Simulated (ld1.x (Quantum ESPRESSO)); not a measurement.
# Pseudopotential generation for Pd: TM, BLYP

Task: generate the file, and judge it by its errors in other configurations, its logarithmic derivatives, its ghosts and its cutoff.

The numbers are computed with ld1.x (Quantum ESPRESSO) 7.5 (BLYP, scalar-relativistic, spin-unpolarised reference atom).

## 1. The design

Typed settings, in words:

* element: palladium (Pd, Z = 46)
* type: norm-conserving Troullier–Martins (Kleinman–Bylander form)
* frozen core: [Kr]
* valence charge: 10
* reference configuration: 4d10 5s0 5p0
* partial waves: 5s (bound, empty): rc 2.45 bohr; 5p (bound, empty): rc 3.35 bohr; 4d (bound): rc 1.90 bohr
* local potential: the d channel
* core correction: not asked for

The nodes and maxima of the atom's own shells, from an earlier all-electron run, set the scale for the radii.

All-electron outer shells of the reference configuration (BLYP, scalar-relativistic, ld1.x):

```
shell  level (eV)  outermost node (bohr)  outermost maximum (bohr)
   4s      -85.34                   0.45                      0.85
   4p      -51.18                   0.46                      0.91
   4d       -4.03                   0.45                      1.10
   5s       -3.43                   1.15                      2.67
   5p       -0.39                   1.32                      4.41
```

## 2. The generation run

The input, Pd.in:

```
 &input
   title='Pd', zed=46., rel=1, dft='BLYP', iswitch=3,
   config='[Kr] 4d10 5s0 5p0',
   nld=3, rlderiv=3.65, eminld=-2.0, emaxld=5.0, deld=0.02
 /
 &inputp
   pseudotype=2, tm=.true., lloc=2,
   nlcc=.false.,
   file_pseudopw='Pd.UPF', file_wfcaegen='ae.wfc', file_wfcncgen='nc.wfc', file_beta='beta', file_chi='chi'
 /
3
5S  1  0   0.00   0.00  2.45  2.45  0.0
5P  2  1   0.00   0.00  3.35  3.35  0.0
4D  3  2  10.00   0.00  1.90  1.90  0.0
 &test
   configts(1)='4d10 5s0 5p0'
 /
```

The run is started by

```sh
ld1.x < Pd.in > Pd.out
```

What the program wrote to Pd.out (without the banner and most projector matrices):

```text
     Program LD1 v.7.5
     --------------------------- All-electron run ----------------------------

     Pd
     scalar relativistic calculation

     atomic number is 46.00
     dft =BLYP   lsd =0 sic =0 latt =0  beta=0.20 tr2=1.0E-14
     Exchange-correlation= BLYP
                           (   1   3   1   3   0   0   0)
     mesh =1235 r(mesh) =  99.12271 a.u. xmin = -7.00 dx = 0.01250
     1 Ry =  13.60569312 eV, c = 137.03599908

     n l     nl                  e(Ry)          e(Ha)          e(eV)
     1 0     1S 1( 2.00)     -1776.5099      -888.2550    -24170.6491
     2 0     2S 1( 2.00)      -259.3749      -129.6875     -3528.9754
     2 1     2P 1( 6.00)      -232.5660      -116.2830     -3164.2222
     3 0     3S 1( 2.00)       -46.7418       -23.3709      -635.9545
     3 1     3P 1( 6.00)       -37.9322       -18.9661      -516.0935
     4 0     4S 1( 2.00)        -6.2727        -3.1364       -85.3448
     4 1     4P 1( 6.00)        -3.7618        -1.8809       -51.1813
     3 2     3D 1(10.00)       -23.9325       -11.9663      -325.6185
     4 2     4D 1(10.00)        -0.2959        -0.1480        -4.0262
     5 0     5S 1( 0.00)        -0.2520        -0.1260        -3.4281
     5 1     5P 1( 0.00)        -0.0289        -0.0144        -0.3932

     final scf error:  6.1E-15 reached in  28 iterations

     Etot =  -10092.926724 Ry,   -5046.463362 Ha, -137321.263723 eV

     Ekin =   10469.431327 Ry,    5234.715663 Ha,  142443.869805 eV
     Encl =  -24387.538990 Ry,  -12193.769495 Ha, -331809.371524 eV
     Eh   =    4114.120531 Ry,    2057.060266 Ha,   55975.461420 eV
     Exc  =    -288.939592 Ry,    -144.469796 Ha,   -3931.223424 eV

     normalization and overlap integrals

     s(1S/1S) =  1.000000  <r> =   0.0319  <r2> =    0.0014  r(max) =   0.0207
     s(2S/2S) =  1.000000  <r> =   0.1383  <r2> =    0.0226  r(max) =   0.1175
     s(2P/2P) =  1.000000  <r> =   0.1206  <r2> =    0.0178  r(max) =   0.0938
     s(3S/3S) =  1.000000  <r> =   0.3794  <r2> =    0.1647  r(max) =   0.3401
     s(3P/3P) =  1.000000  <r> =   0.3788  <r2> =    0.1667  r(max) =   0.3358
     s(4S/4S) =  1.000000  <r> =   0.9460  <r2> =    1.0154  r(max) =   0.8469
     s(4P/4P) =  1.000000  <r> =   1.0434  <r2> =    1.2515  r(max) =   0.9129
     s(3D/3D) =  1.000000  <r> =   0.3577  <r2> =    0.1527  r(max) =   0.2819
     s(4D/4D) =  1.000000  <r> =   1.5978  <r2> =    3.2949  r(max) =   1.1012
     s(5S/5S) =  1.000000  <r> =   3.4419  <r2> =   13.9087  r(max) =   2.6748
     s(5P/5P) =  1.000000  <r> =   6.3802  <r2> =   51.1368  r(max) =   4.4099

     ------------------------ End of All-electron run ------------------------

     --------------------- Generating NC pseudopotential ---------------------

      Generating local pot.: lloc=2, matching radius rcloc =   1.9000

      Wfc   5S  rcut= 2.451  Using Troullier-Martins method

      Wfc   5P  rcut= 3.392  Using Troullier-Martins method

     ------------------- End of pseudopotential generation -------------------

     [... the all-electron block is printed once more ...]


     Computing logarithmic derivative in   3.63325
     Computing logarithmic derivative in   3.63325
     Computing the partial wave expansion
     R is outside the sphere for l=    0 j= 0.00
     R is outside the sphere for l=    1 j= 0.00
       no projector for channel:   2

     ---------------------- Testing the pseudopotential ----------------------

     Pd
     scalar relativistic calculation

     atomic number is 46.00   valence charge is 10.00
     dft =BLYP   lsd =0 sic =0 latt =0  beta=0.20 tr2=1.0E-14
     mesh =1235 r(mesh) =  99.12271 xmin = -7.00 dx = 0.01250

     n l     nl             e AE (Ry)        e PS (Ry)    De AE-PS (Ry)
     3 2     4D   1(10.00)       -0.29592       -0.29592        0.00000
     1 0     5S   1( 0.00)       -0.25196       -0.25196        0.00000
     2 1     5P   1( 0.00)       -0.02890       -0.02890       -0.00000

     eps = 7.4E-15  iter = 18

     Etot =  -10092.926724 Ry,   -5046.463362 Ha, -137321.263723 eV
     Etotps =   -57.638729 Ry,     -28.819364 Ha,    -784.214852 eV

     Ekin =      54.824297 Ry,      27.412149 Ha,     745.922565 eV
     Encl =    -160.165081 Ry,     -80.082540 Ha,   -2179.156940 eV
     Ehrt =      57.570461 Ry,      28.785230 Ha,     783.286021 eV
     Ecxc =      -9.868406 Ry,      -4.934203 Ha,    -134.266499 eV

     ---------------------- End of pseudopotential test ----------------------
```

Run time: 2.9 s. Hardware: 1 thread, shared host. This counts the later configuration tests of the new file too.

Partial waves on a coarse radial grid (AE all-electron, PS pseudo):

```
r (bohr)    4d AE   4d PS    5s AE   5s PS
   0.168  -0.3631  0.0158   0.0180  0.0137
   0.335  -0.2832  0.1115   0.1312  0.0288
   0.503   0.1496  0.3081  -0.0897  0.0471
   0.670   0.5219  0.5475  -0.2337  0.0703
   0.838   0.7410  0.7450  -0.2259  0.1008
   1.005   0.8281  0.8448  -0.1227  0.1401
   1.172   0.8332  0.8529   0.0153  0.1898
   1.340   0.7943  0.8060   0.1530  0.2499
   1.508   0.7357  0.7392   0.2734  0.3173
   1.675   0.6711  0.6715   0.3707  0.3861
   1.842   0.6069  0.6069   0.4462  0.4497
   2.010   0.5460  0.5460   0.5021  0.5024
   2.178   0.4902  0.4902   0.5410  0.5410
   2.345   0.4399  0.4399   0.5658  0.5658
   2.512   0.3947  0.3947   0.5792  0.5792
   2.680   0.3542  0.3542   0.5835  0.5835
   2.848   0.3179  0.3179   0.5806  0.5806
   3.015   0.2859  0.2859   0.5720  0.5720
   3.182   0.2572  0.2572   0.5591  0.5591
   3.350   0.2315  0.2315   0.5428  0.5428
   3.518   0.2085  0.2085   0.5240  0.5240
   3.685   0.1881  0.1881   0.5036  0.5036
   3.852   0.1697  0.1697   0.4821  0.4821
   4.020   0.1532  0.1532   0.4597  0.4597
   4.188   0.1384  0.1384   0.4370  0.4370
   4.355   0.1251  0.1251   0.4143  0.4143
```

## 3. Transferability test

The input, Pd.test.in:

```
 &input
   title='Pd', zed=46., rel=1, dft='BLYP', iswitch=2,
   config='[Kr] 4d10 5s0 5p0'
 /
 &test
   file_pseudo='Pd.UPF', nconf=8,
   configts(1)='4d10 5s0 5p0',
   configts(2)='4d9 5s0 5p0',
   configts(3)='4d8 5s0 5p0',
   configts(4)='4d7 5s0 5p0',
   configts(5)='4d6 5s0 5p0',
   configts(6)='4d9.5 5s0 5p0',
   configts(7)='4d9 5s1 5p0',
   configts(8)='4d9 5s0 5p1'
 /
```

The run is started by

```sh
ld1.x < Pd.test.in > Pd.test.out
```

Pd.test.out, the pseudopotential blocks, each with the warnings that came before it:

```text
     ---------------------- Testing the pseudopotential ----------------------

     Pd
     scalar relativistic calculation

     atomic number is 46.00   valence charge is 10.00
     dft =BLYP   lsd =0 sic =0 latt =0  beta=0.20 tr2=1.0E-14
     mesh =1235 r(mesh) =  99.12271 xmin = -7.00 dx = 0.01250

     n l     nl             e AE (Ry)        e PS (Ry)    De AE-PS (Ry)
     3 2     4D   1(10.00)       -0.29592       -0.29592        0.00000
     1 0     5S   1( 0.00)       -0.25196       -0.25196        0.00000
     2 1     5P   1( 0.00)       -0.02890       -0.02890       -0.00000

     eps = 7.3E-15  iter = 18

     Etot =  -10092.926724 Ry,   -5046.463362 Ha, -137321.263723 eV
     Etotps =   -57.638729 Ry,     -28.819364 Ha,    -784.214852 eV

     Ekin =      54.824297 Ry,      27.412149 Ha,     745.922565 eV
     Encl =    -160.165081 Ry,     -80.082540 Ha,   -2179.156940 eV
     Ehrt =      57.570461 Ry,      28.785230 Ha,     783.286021 eV
     Ecxc =      -9.868406 Ry,      -4.934203 Ha,    -134.266499 eV

     ---------------------- End of pseudopotential test ----------------------

     Warning: n=2, l=1 expected 0 nodes, found 1
     ---------------------- Testing the pseudopotential ----------------------

     Pd
     [...]
     n l     nl             e AE (Ry)        e PS (Ry)    De AE-PS (Ry)
     3 2     4D   1( 9.00)       -1.07011       -1.07130        0.00119
     1 0     5S   1( 0.00)       -0.82427       -0.82142       -0.00284
     2 1     5P   1( 0.00)       -0.47266       -0.47266        0.00000

     eps = 7.1E-15  iter = 26

     Etot =  -10092.259487 Ry,   -5046.129744 Ha, -137312.185501 eV
     Etotps =   -56.971211 Ry,     -28.485605 Ha,    -775.132807 eV
     dEtot_ae =       0.667237 Ry
     dEtot_ps =       0.667518 Ry,   Delta E=      -0.000281 Ry

     [...]
     ---------------------- End of pseudopotential test ----------------------

     ---------------------- Testing the pseudopotential ----------------------

     Pd
     [...]
     n l     nl             e AE (Ry)        e PS (Ry)    De AE-PS (Ry)
     3 2     4D   1( 8.00)       -2.00169       -2.00945        0.00776  !
     1 0     5S   1( 0.00)       -1.50500       -1.49881       -0.00620  !
     2 1     5P   1( 0.00)       -1.05406       -1.05406        0.00000

     eps = 2.2E-16  iter = 16

     Etot =  -10090.734726 Ry,   -5045.367363 Ha, -137291.440074 eV
     Etotps =   -55.442412 Ry,     -27.721206 Ha,    -754.332446 eV
     dEtot_ae =       2.191998 Ry
     dEtot_ps =       2.196316 Ry,   Delta E=      -0.004319 Ry

     [...]
     ---------------------- End of pseudopotential test ----------------------

     Warning: n=1, l=0 expected 0 nodes, found 1
     ---------------------- Testing the pseudopotential ----------------------

     Pd
     [...]
     n l     nl             e AE (Ry)        e PS (Ry)    De AE-PS (Ry)
     3 2     4D   1( 7.00)       -3.05131       -3.07214        0.02083  !
     1 0     5S   1( 0.00)       -2.26826       -2.26826        0.00000
     2 1     5P   1( 0.00)       -1.72939       -1.72939        0.00000

     eps = 1.3E-15  iter = 21

     Etot =  -10088.217272 Ry,   -5044.108636 Ha, -137257.188357 eV
     Etotps =   -52.910914 Ry,     -26.455457 Ha,    -719.889660 eV
     dEtot_ae =       4.709453 Ry
     dEtot_ps =       4.727814 Ry,   Delta E=      -0.018362 Ry

     [...]
     ---------------------- End of pseudopotential test ----------------------

     ---------------------- Testing the pseudopotential ----------------------

     Pd
     [...]
     n l     nl             e AE (Ry)        e PS (Ry)    De AE-PS (Ry)
     3 2     4D   1( 6.00)       -4.19791       -4.23667        0.03876  !
     1 0     5S   1( 0.00)       -3.10083       -3.86800        0.76717  !
     2 1     5P   1( 0.00)       -2.48158       -2.48158        0.00000

     eps = 9.9E-15  iter = 18

     Etot =  -10084.600537 Ry,   -5042.300269 Ha, -137207.980177 eV
     Etotps =   -49.264220 Ry,     -24.632110 Ha,    -670.273863 eV
     dEtot_ae =       8.326187 Ry
     dEtot_ps =       8.374508 Ry,   Delta E=      -0.048321 Ry

     [...]
     ---------------------- End of pseudopotential test ----------------------

     ---------------------- Testing the pseudopotential ----------------------

     Pd
     [...]
     n l     nl             e AE (Ry)        e PS (Ry)    De AE-PS (Ry)
     3 2     4D   1( 9.50)       -0.65940       -0.65952        0.00012
     1 0     5S   1( 0.00)       -0.52189       -0.52068       -0.00120
     2 1     5P   1( 0.00)       -0.22777       -0.22699       -0.00078

     eps = 4.2E-15  iter = 20

     Etot =  -10092.690107 Ry,   -5046.345053 Ha, -137318.044380 eV
     Etotps =   -57.402118 Ry,     -28.701059 Ha,    -780.995604 eV
     dEtot_ae =       0.236617 Ry
     dEtot_ps =       0.236610 Ry,   Delta E=       0.000007 Ry

     [...]
     ---------------------- End of pseudopotential test ----------------------

     Warning: convergence not achieved
     ---------------------- Testing the pseudopotential ----------------------

     Pd
     [...]
     n l     nl             e AE (Ry)        e PS (Ry)    De AE-PS (Ry)
     3 2     4D   1( 9.00)       -0.48345       -0.48746        0.00401
     1 0     5S   1( 1.00)       -0.32260       -0.32087       -0.00173
     2 1     5P   1( 0.00)       -0.06029       -0.05938       -0.00091

     eps = 8.4E-08  iter =201

     Etot =  -10092.826592 Ry,   -5046.413296 Ha, -137319.901351 eV
     Etotps =   -57.536201 Ry,     -28.768100 Ha,    -782.819889 eV
     dEtot_ae =       0.100132 Ry
     dEtot_ps =       0.102528 Ry,   Delta E=      -0.002395 Ry

     [...]
     ---------------------- End of pseudopotential test ----------------------

     BEWARE! Errors in PS-KS equations
     ---------------------- Testing the pseudopotential ----------------------

     Pd
     [...]
     n l     nl             e AE (Ry)        e PS (Ry)    De AE-PS (Ry)
     3 2     4D   1( 9.00)       -0.61581       -1.07130        0.45549  !
     1 0     5S   1( 0.00)       -0.41478       -0.53922        0.12443  !
     2 1     5P   1( 1.00)       -0.12307       -0.12307        0.00000

     eps = 1.4E-15  iter = 20

     Etot =  -10092.549553 Ry,   -5046.274777 Ha, -137316.132047 eV
     Etotps =   -57.094282 Ry,     -28.547141 Ha,    -776.807283 eV
     dEtot_ae =       0.377171 Ry
     dEtot_ps =       0.544446 Ry,   Delta E=      -0.167275 Ry

     [...]
     ---------------------- End of pseudopotential test ----------------------
```

1 test gave no usable energy difference (4d9 5s0 5p1).

Energies count from the reference configuration 4d10 5s0 5p0; the error is all-electron less pseudo. A star marks tests that logged a warning.

```tsv
valence configuration	charge	ΔE all-electron (eV)	error AE − PS (meV)
4d9 5s0 5p0 *	+1	9.078	-3.8
4d8 5s0 5p0	+2	29.824	-59
4d7 5s0 5p0 *	+3	64.075	-250
4d6 5s0 5p0	+4	113.284	-657
4d9.5 5s0 5p0	+0.5	3.219	+0.1
4d9 5s1 5p0 *	0	1.362	-33
```

## 4. Does it scatter like the atom?

Taken from the files of the generation run. The phase is arctan(r·u′/u) with u = r·R, unwrapped, with energies in Ry. A pole is an energy at which the radial function vanishes at the test radius. The pseudo phase is shifted by a multiple of π to meet the all-electron one at the reference energy. Levels narrower than the energy grid can be missing from the poles. n/a: a narrow level or a reset projector energy made the automatic matching unsafe. The last column is the largest difference on the grid between −1 and +1 Ry.

| channel | radius (bohr) | reference (Ry) | poles AE | poles PS | window around the reference with phases within 0.05 rad (Ry) | largest difference near zero (rad) |
| --- | --- | --- | --- | --- | --- | --- |
| s | 3.63 | -0.25 | 0.36, 4.33 | 0.35, 3.58 | below 1.4 | 0.008 |
| p | 3.63 | -0.03 | 1.07 | 1.06, 4.75 | n/a | n/a |
| d | 3.63 | -0.30 | -0.24, 2.46 | -0.24, 2.50 | below 4.0 | 0.020 |

Phases (rad) along the scan:

```
E (Ry)    d AE    d PS    s AE    s PS
 -2.00   1.384   1.384   1.351   1.351
 -1.52   1.358   1.358   1.305   1.305
 -1.04   1.316   1.316   1.207   1.206
 -0.56   1.192   1.192   0.793   0.792
 -0.08  -1.786  -1.786  -1.230  -1.230
  0.40  -2.037  -2.035  -1.585  -1.587
  0.88  -2.850  -2.830  -1.719  -1.727
  1.36  -4.269  -4.256  -1.877  -1.911
  1.84  -4.574  -4.568  -2.361  -2.713
  2.32  -4.688  -4.683  -4.011  -4.293
  2.80  -4.763  -4.757  -4.466  -4.566
  3.28  -4.840  -4.829  -4.596  -4.668
  3.76  -4.966  -4.940  -4.661  -4.737
  4.24  -5.431  -5.274  -4.705  -4.814
  4.72  -7.247  -7.023  -4.742  -4.991
```

## 5. Plane-wave convergence, by spherical Bessel functions

This step uses the generator's waves and projectors in a separate script. Basis: spherical Bessel functions vanishing at 20 bohr, q² up to the cutoff; potential fixed at the reference.

All-electron valence levels (Ry): 5s -0.2520, 5p -0.0289, 4d -0.2959. The lowest levels of each channel (Ry) by cutoff; the last column sums, over occupied levels, occupation times the distance from the level at 400 Ry. A positive value at high cutoff is not a bound level.

```
cutoff (Ry)     s #1     s #2     p #1     p #2     d #1    f #1  Σ f·Δε (mRy)
          8  -2.3222  -0.2486  -0.0284   0.0606   0.0583  0.1087        3542.7
         12  -4.6161  -0.2502  -0.0285   0.0606   0.0568  0.1087        3526.9
         18  -6.2929  -0.2517  -0.6698  -0.0285   0.0184  0.1087        3143.0
         21  -6.6225  -0.2519  -1.0222  -0.0285  -0.0490  0.1087        2469.6
         30  -6.9719  -0.2519  -1.6021  -0.0285  -0.2055  0.1086         904.6
         40  -7.0400  -0.2520  -1.7511  -0.0285  -0.2831  0.1086         128.5
         50  -7.0426  -0.2520  -1.7796  -0.0285  -0.2949  0.1086          10.6
         55  -7.0427  -0.2520  -1.7811  -0.0285  -0.2956  0.1086           3.1
         70  -7.0438  -0.2520  -1.7815  -0.0285  -0.2958  0.1086           1.0
         90  -7.0445  -0.2520  -1.7821  -0.0285  -0.2959  0.1086           0.3
        400  -7.0446  -0.2520  -1.7822  -0.0285  -0.2959  0.1086           0.0
```

The sum stays within 10 mRy from 55 Ry and within 1 mRy from 70 Ry. The sum leaves out empty levels, which can need more. Ghost test: ghost states, bound below the all-electron valence or empty levels of the same l: s at -95.8 eV, p at -24.2 eV.

## 6. What came out

```
                                                quantity                                        value
               cutoffs for 10 and 1 mRy, occupied levels                              55 Ry and 70 Ry
                                            bound ghosts               s at -95.85 eV, p at -24.25 eV
                            largest test error (AE − PS)  -657 meV, for 4d6 5s0 5p0 (1 test unsolved)
largest phase difference near zero energy, channels read                                    0.020 rad
```

**Reading.** It has a bound ghost (s, p), a state that the atom doesn't have, and that rules the file out. The worst unpolarised test, 4d6 5s0 5p0, is off by 657 meV on 113.3 eV; by total energies transferability rates as poor. That test lies far up in energy; among those under 40 eV, nearer to bonding, the largest error is 59 meV. Of the tests 1 gave no usable energy difference, which is a warning in itself. By its cutoff, 55 Ry for the looser tolerance, it is of middling hardness. Near zero energy the phases of the channels with partial waves that could be evaluated agree within 0.020 rad. All of this concerns the isolated atom, not yet a solid.
